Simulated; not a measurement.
**Sn2S3: a trial structure relaxed**

Where does Sn2S3 go from the start given, Ga3Ni2 type (P-3m1, No. 164)?

Program: an electronic-structure code. Level of theory: DFT PBE, scalar-relativistic, plane waves, PAW. These are calculated values, not measurements.

### Step 1. Starting point

The structure is trigonal, space group P-3m1 (No. 164). Conventional cell: a = 4.884 Å, b = 4.884 Å, c = 5.897 Å, α = 90.00°, β = 90.00°, γ = 120.00°. Sn (site symmetry 3m) is surrounded by 8 S at 2.87 to 3.15 Å and 3 Sn at 3.26 Å. Around S (site symmetry -3m) lie 6 Sn at 2.93 Å. S (site symmetry 3m) has 5 Sn at 2.87 to 3.15 Å as nearest neighbours.

As a file:

```cif
data_structure
_symmetry_space_group_name_H-M 'P 1'
_symmetry_Int_Tables_number 1
_cell_length_a 4.8837
_cell_length_b 4.8837
_cell_length_c 5.8966
_cell_angle_alpha 90.000
_cell_angle_beta 90.000
_cell_angle_gamma 120.000
_cell_volume 121.79
loop_
_atom_site_label
_atom_site_type_symbol
_atom_site_fract_x
_atom_site_fract_y
_atom_site_fract_z
_atom_site_occupancy
Sn1 Sn 0.33333 0.66667 0.13800 1
Sn2 Sn 0.66667 0.33333 0.86200 1
S1 S 0.00000 0.00000 0.00000 1
S2 S 0.33333 0.66667 0.62500 1
S3 S 0.66667 0.33333 0.37500 1
```

This is candidate A: Ga3Ni2 type (P-3m1, No. 164).

### Step 2. Probe: one point at the start (candidate A)

File input.yaml:

```yaml
crystal:
  lattice:
    - [4.8836760053, 0.0, 0.0]
    - [-2.4418380027, 4.2293874844, 0.0]
    - [0.0, 0.0, 5.8965884033]
  atoms:
    - { symbol: Sn, position: [0.3333333333, 0.6666666667, 0.138] }
    - { symbol: Sn, position: [0.6666666667, 0.3333333333, 0.862] }
    - { symbol: S, position: [0.0, 0.0, 0.0] }
    - { symbol: S, position: [0.3333333333, 0.6666666667, 0.625] }
    - { symbol: S, position: [0.6666666667, 0.3333333333, 0.375] }
basis:
  ecutwfc: 420
kpoints:
  mp_grid: { grid: [6, 6, 4] }
hamiltonian:
  xc: pbe
scf:
  occupations: { method: gaussian, width: 0.1 }
  lower_state_search: "off"
output:
  forces: true
  stress: true
  eigenvalues: true
```

Run with:

```console
$ dft run input.yaml --threads 1 --pin off --max-ram 2560MiB --backend cpu --events-out ev --progress --plain --runs-dir out
```

What it wrote (excerpt; [...] marks lines left out):

```text
[...]
SCF converged after 6 iterations
Free energy (F): -14753.704342 eV
[...]
E sigma→0 (E₀):  -14753.695745 eV
Entropy (-TS):   -0.017194 eV (-3.439 meV/atom)
Fermi energy:    6.859670 eV
[...]
--- Forces (eV/Å), atoms counted from 1 ---
  atom   1  Sn     0.00000000     0.00000000     1.43262032
  atom   2  Sn    -0.00000000    -0.00000000    -1.43262032
  atom   3  S      0.00000000     0.00000000     0.00000000
  atom   4  S      0.00000000     0.00000000     0.57476951
  atom   5  S     -0.00000000    -0.00000000    -0.57476951
[...]
--- Stress (GPa, compression-positive) ---
       -1.496807       0.000000      -0.000000
        0.000000      -1.496807      -0.000000
       -0.000000      -0.000000      -3.296117
  P = ⅓ Tr σ = -2.0966 GPa (-20.966 kbar)
--- Band table (eV; the first three rows and the last of 24) ---
  k-point 0: bands = ["-14.5382", "-14.5382", "-14.4941", "-14.4941", "-14.4728", "-14.4261", "-14.4200", "-14.4200", "-14.3871", "-14.3871", "-6.4714", "-4.7937", "-3.9886", "1.0488", "1.2804", "3.7638", "3.7638", "4.0329", "4.0329", "4.4569", "5.1909", "6.2033", "6.3414", "6.3414", [...]
[...]
```

Run time: 4.8 s. Hardware: 1 thread of Arm Neoverse V1, shared host; peak memory 0.38 GiB.

From the probe: pressure -2.1 GPa, largest force 1.43 eV/Å, gap on this mesh none (metal). Stress or forces are large, so a loose relaxation on a coarse mesh comes first.

(Part 1 of 4 ends here.)
